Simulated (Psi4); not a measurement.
# SnNH3F (SMILES [NH2][SnH][F]) at 3 levels

Wanted: a comparison of 3 runs (UHF-D4/def2-SV(P), UHF/def2-SV(P), U-r2SCAN/def2-SVP) of SnNH3F. 

The results are computed with Psi4 1.11.

4 further runs of the same task are left out: 4 that didn't finish.

**1. The molecule**

SnNH3F has 6 atoms, charge 0, and is taken as a doublet. As SMILES, `[NH2][SnH][F]`. The shape is that of a PBE0-D4/def2-TZVP optimisation. This is one conformer, not always the lowest.

Bond lengths: N1–Sn2 2.034 Å, Sn2–F3 1.936 Å, N1–H4 1.014 Å, N1–H5 1.013 Å, Sn2–H6 1.745 Å. Angles: N1–Sn2–F3 98.5°, N1–Sn2–H6 108.0°, F3–Sn2–H6 104.2°, Sn2–N1–H4 112.9°, Sn2–N1–H5 116.2°, H4–N1–H5 108.3°.

**2. A single-point energy at UHF-D4/def2-SV(P) (density fitting, core potential) (run 1)**

File job.json:

```json
{
 "schema_name": "qcschema_input",
 "schema_version": 1,
 "molecule": {
  "schema_name": "qcschema_molecule",
  "schema_version": 2,
  "symbols": ["N", "Sn", "F", "H", "H", "H"],
  "geometry": [-1.08149026, 0.41309413, -1.59587371, 0.37038632, -1.00495635, 1.66862817, 3.92326041, -0.69674202, 0.85529004, -0.08768329, -0.11697405, -3.14601605, -2.9345557, 0.06066021, -1.92090661, -0.11054898, 1.22416458, 4.05138384],
  "molecular_charge": 0,
  "molecular_multiplicity": 2
 },
 "driver": "energy",
 "model": {
  "method": "hf-d4",
  "basis": "def2-SV(P)"
 },
 "keywords": {
  "reference": "uhf",
  "scf_type": "disk_df"
 }
}
```

Launch:

```sh
$ psi4 --qcschema job.json -n 1 --memory 1600MB
```

stdout:

```text
[...]
    !!!  WARNING: ECP capability is in beta. Please check occupations closely.  !!!
[...]
  Running in c1 symmetry.
[...]
  Nuclear repulsion =  134.387417603070361
[...]
  Multiplicity = 2
[...]
  Nalpha       = 21
  Nbeta        = 20
[...]
    Number of basis functions: 60
[...]
   @DF-UHF iter   1:  -368.66771828554693   -2.25293e+00   1.03423e-02 ADIIS/DIIS
[...]
   @DF-UHF iter  12:  -368.84888022908660   -4.08523e-08   7.20334e-07 DIIS
[...]
   @S^2 Observed:                7.699585795E-01
[...]
    Orbital Energies [Eh]
    ---------------------
    Alpha Occupied:
       1A    -26.206765     2A    -15.555094     3A     -5.891944
       4A     -4.083307     5A     -4.080575     6A     -4.077281
       7A     -1.478550     8A     -1.353831     9A     -1.348188
      10A     -1.344742    11A     -1.343938    12A     -1.333845
      13A     -1.115690    14A     -0.686616    15A     -0.653866
      16A     -0.587693    17A     -0.581460    18A     -0.556392
      19A     -0.497853    20A     -0.459447    21A     -0.340578
    Alpha Virtual:
      22A      0.090260    23A      0.122972    24A      0.174340
      25A      0.215132    26A      0.256629    27A      0.304429
[...]
  @DF-UHF Final Energy:  -368.84888022908660
   => Energetics <=
    Nuclear Repulsion Energy =            134.3874176030703609
    One-Electron Energy =                -859.8781195899939576
    Two-Electron Energy =                 356.6540740642346918
    Total Energy =                       -368.8488802290866033
  UHF NO Occupations:
  HONO-2 :   19  A 1.9962328
  HONO-1 :   20  A 1.9943115
[...]
 Multipole Moments:
 ------------------------------------------------------------------------------------
     Multipole            Electronic (a.u.)      Nuclear  (a.u.)        Total (a.u.)
 ------------------------------------------------------------------------------------
 L = 1.  Multiply by 2.5417464519 to convert [e a0] to [Debye]
 Dipole X            :         -7.6316814            6.2908715           -1.3408100
 Dipole Y            :         -9.7759396            9.0136100           -0.7623297
 Dipole Z            :         18.5479511          -18.5143215            0.0336296
 Magnitude           :                                                    1.5427407
[...]
```

The result, in JSON:

```text
{
 "driver": "energy",
 "model": {
  "method": "hf-d4",
  "basis": "def2-SV(P)"
 },
 "success": true,
 "return_result": -368.8488802290866,
 "properties": {
  "calcinfo_nbasis": 60,
  "calcinfo_nmo": 60,
  "calcinfo_nalpha": 21,
  "calcinfo_nbeta": 20,
  "calcinfo_natom": 6,
  "nuclear_repulsion_energy": 134.38741760307036,
  "return_energy": -368.8488802290866,
  "scf_one_electron_energy": -859.878119589994,
  "scf_two_electron_energy": 356.6540740642347,
  "scf_dispersion_correction_energy": -0.012252306397747081,
  "scf_dipole_moment": [-1.3408099553520856, -0.7623296567976734, 0.033629621298903345],
  "scf_total_energy": -368.8488802290866,
  "scf_iterations": 12
 }
}
```

It took 3.6 s on 1 thread of Intel Xeon at 2.60GHz (Ice Lake), shared host; peak memory 0.21 GiB.

**3. A single-point energy at UHF/def2-SV(P) (density fitting, core potential) (run 2)**

File job.dat:

```
memory 1.6 GB

molecule {
  0 2
  N     -0.572300     0.218600    -0.844500
  Sn     0.196000    -0.531800     0.883000
  F      2.076100    -0.368700     0.452600
  H     -0.046400    -0.061900    -1.664800
  H     -1.552900     0.032100    -1.016500
  H     -0.058500     0.647800     2.143900
}

set {
  basis def2-SV(P)
  reference uhf
  scf_type disk_df
}

energy("scf")
```

Launch:

```sh
$ psi4 -n 1 job.dat job.out
```

job.out:

```text
[...]
    !!!  WARNING: ECP capability is in beta. Please check occupations closely.  !!!
[...]
  Running in c1 symmetry.
[...]
  Nuclear repulsion =  134.387417580254777
[...]
  Multiplicity = 2
[...]
  Nalpha       = 21
  Nbeta        = 20
[...]
    Number of basis functions: 60
[...]
   @DF-UHF iter   1:  -368.66360300638559   -2.18615e+00   1.00893e-02 ADIIS/DIIS
[...]
   @DF-UHF iter  12:  -368.83662792268041   -4.22992e-08   7.29676e-07 DIIS
[...]
   @S^2 Observed:                7.699582283E-01
[...]
    Orbital Energies [Eh]
    ---------------------
    Alpha Occupied:
       1A    -26.206766     2A    -15.555093     3A     -5.891945
       4A     -4.083308     5A     -4.080576     6A     -4.077281
       7A     -1.478551     8A     -1.353831     9A     -1.348188
      10A     -1.344743    11A     -1.343939    12A     -1.333846
      13A     -1.115689    14A     -0.686616    15A     -0.653865
      16A     -0.587694    17A     -0.581461    18A     -0.556393
      19A     -0.497853    20A     -0.459446    21A     -0.340579
    Alpha Virtual:
      22A      0.090259    23A      0.122971    24A      0.174340
      25A      0.215132    26A      0.256630    27A      0.304429
[...]
  @DF-UHF Final Energy:  -368.83662792268041
   => Energetics <=
    Nuclear Repulsion Energy =            134.3874175802547768
    One-Electron Energy =                -859.8781149440634408
    Two-Electron Energy =                 356.6540694411282288
    Total Energy =                       -368.8366279226804068
  UHF NO Occupations:
  HONO-2 :   19  A 1.9962328
  HONO-1 :   20  A 1.9943117
[...]
 Multipole Moments:
 ------------------------------------------------------------------------------------
     Multipole            Electronic (a.u.)      Nuclear  (a.u.)        Total (a.u.)
 ------------------------------------------------------------------------------------
 L = 1.  Multiply by 2.5417464519 to convert [e a0] to [Debye]
 Dipole X            :         -7.6316712            6.2908715           -1.3407997
 Dipole Y            :         -9.7759437            9.0136100           -0.7623337
 Dipole Z            :         18.5479585          -18.5143214            0.0336371
 Magnitude           :                                                    1.5427340
[...]
```

It took 2.2 s on 1 thread of Intel Xeon at 2.60GHz (Ice Lake), shared host; peak memory 0.2 GiB.

**4. Energy and forces at U-r2SCAN/def2-SVP (core potential) (run 3)**

File run.py:

```python
import psi4

psi4.set_memory('1600 MB')
psi4.set_num_threads(1)
psi4.core.set_output_file('psi4.out', False)

molecule = psi4.geometry("""
0 2
N     -0.572300     0.218600    -0.844500
Sn     0.196000    -0.531800     0.883000
F      2.076100    -0.368700     0.452600
H     -0.046400    -0.061900    -1.664800
H     -1.552900     0.032100    -1.016500
H     -0.058500     0.647800     2.143900
units angstrom
symmetry c1
no_reorient
no_com
""")

options = {'basis': 'def2-SVP', 'reference': 'uks', 'puream': True, 'e_convergence': 1e-09, 'd_convergence': 1e-08, 'scf_type': 'pk', 'dft_radial_points': 99, 'dft_spherical_points': 590, 'maxiter': 200}
psi4.set_options(options)

e_tot, wfn = psi4.gradient("R2SCAN", molecule=molecule, return_wfn=True)
psi4.oeprop(wfn, "MULLIKEN_CHARGES", "WIBERG_LOWDIN_INDICES", "DIPOLE", title="R2SCAN")
print('gradient / Eh bohr^-1')
print(e_tot.np.round(6))
print(f'energy = {wfn.energy():.10f} Eh')
for k, v in sorted(psi4.core.scalar_variables().items()):
    print(f'{k:45s} {v:18.10f}')
```

Launch:

```sh
$ python run.py
```

psi4.out:

```text
[...]
    !!!  WARNING: ECP capability is in beta. Please check occupations closely.  !!!
[...]
  Running in c1 symmetry.
[...]
  Nuclear repulsion =  134.387417580254777
[...]
  Multiplicity = 2
[...]
  Nalpha       = 21
  Nbeta        = 20
[...]
    Number of basis functions: 69
[...]
   @UKS iter   1:  -370.20911324842803   -1.25513e+00   1.31897e-02 DIIS/ADIIS
[...]
   @UKS iter  14:  -370.57288184441541   -3.41061e-12   9.54688e-09 DIIS
[...]
   @S^2 Observed:                7.570006438E-01
[...]
  @UKS Final Energy:  -370.57288184441541
   => Energetics <=
    Nuclear Repulsion Energy =            134.3874175802547768
    One-Electron Energy =                -860.3590305998759504
    Two-Electron Energy =                 392.0029517380091875
    DFT Exchange-Correlation Energy =     -36.6042205628034409
    Empirical Dispersion Energy =           0.0000000000000000
    VV10 Nonlocal Energy =                  0.0000000000000000
    Total Energy =                       -370.5728818444154058
[...]
  -Total Gradient:
     Atom            X                  Y                   Z
    ------   -----------------  -----------------  -----------------
       1        0.000427610708    -0.007219627276     0.001123270851
       2        0.005260114021     0.008915245861    -0.010003133374
       3       -0.009755342006    -0.001324241019     0.002516865645
       4       -0.003176236631     0.001647310797     0.006185154708
       5        0.006650789876     0.001076401391     0.001961566190
       6        0.000477935722    -0.002985452731    -0.001764213429
[...]
 Multipole Moments:
 ------------------------------------------------------------------------------------
     Multipole            Electronic (a.u.)      Nuclear  (a.u.)        Total (a.u.)
 ------------------------------------------------------------------------------------
 L = 1.  Multiply by 2.5417464519 to convert [e a0] to [Debye]
 Dipole X            :        -33.9410557           32.7546229           -1.1864328
 Dipole Y            :         23.8932087          -24.3202083           -0.4269996
 Dipole Z            :        -32.4473450           32.2207753           -0.2265697
 Magnitude           :                                                    1.2811265
[...]
```

Standard output:

```text
gradient / Eh bohr^-1
[[ 0.000428 -0.00722   0.001123]
 [ 0.00526   0.008915 -0.010003]
 [-0.009755 -0.001324  0.002517]
 [-0.003176  0.001647  0.006185]
 [ 0.006651  0.001076  0.001962]
 [ 0.000478 -0.002985 -0.001764]]
energy = -370.5728818444 Eh
CURRENT ENERGY                                   -370.5728818444
CURRENT REFERENCE ENERGY                         -370.5728818444
DD SOLVATION ENERGY                                 0.0000000000
DFT FUNCTIONAL TOTAL ENERGY                      -370.5728818444
DFT TOTAL ENERGY                                 -370.5728818444
DFT VV10 ENERGY                                     0.0000000000
DFT XC ENERGY                                     -36.6042205628
GRID ELECTRONS ALPHA                               21.0000005377
GRID ELECTRONS BETA                                20.0000004401
GRID ELECTRONS TOTAL                               41.0000009778
NUCLEAR REPULSION ENERGY                          134.3874175803
ONE-ELECTRON ENERGY                              -860.3590305999
PCM POLARIZATION ENERGY                             0.0000000000
PE ENERGY                                           0.0000000000
SCF ITERATION ENERGY                             -370.5728818444
SCF ITERATIONS                                     14.0000000000
SCF TOTAL ENERGY                                 -370.5728818444
TWO-ELECTRON ENERGY                               392.0029517380
XC GRID RADIAL POINTS                              99.0000000000
XC GRID SPHERICAL POINTS                          590.0000000000
XC GRID TOTAL POINTS                           334592.0000000000
```

Run time: 47 s. Hardware: 1 thread of Intel Xeon at 2.60GHz (Ice Lake), shared host; peak memory 0.95 GiB.

**5. Overview of the runs**

```
run                                                level      task  integrals  energy (Eh)  dipole moment (D)  HOMO energy (eV)  LUMO energy (eV)  wall time
  1  UHF-D4/def2-SV(P) (density fitting, core potential)    energy    disk_df  -368.848880               3.92             -9.27              0.06      3.6 s
  2     UHF/def2-SV(P) (density fitting, core potential)    energy    disk_df  -368.836628               3.92             -9.27              0.06      2.2 s
  3                   U-r2SCAN/def2-SVP (core potential)  gradient         pk  -370.572882               3.26             -5.38             -3.83       47 s
```

**6. Summary of results**

| quantity | value |
| --- | --- |
| run 3: total energy | -370.57288 Eh |
| run 3: dipole moment | 3.26 D |
| run 3: HOMO energy (highest over α and β) | -5.38 eV |
| run 3: LUMO energy (lowest over α and β) | -3.83 eV |
| run 3: ⟨S²⟩ | 0.757 |
| run 3: largest force on an atom | 0.740 eV/Å |

In words: The dipole moment (its size) runs from 3.26 D (U-r2SCAN/def2-SVP) to 3.92 D (UHF-D4/def2-SV(P)). The two ends differ in method and basis. All runs together took 53 s, the longest 47 s.
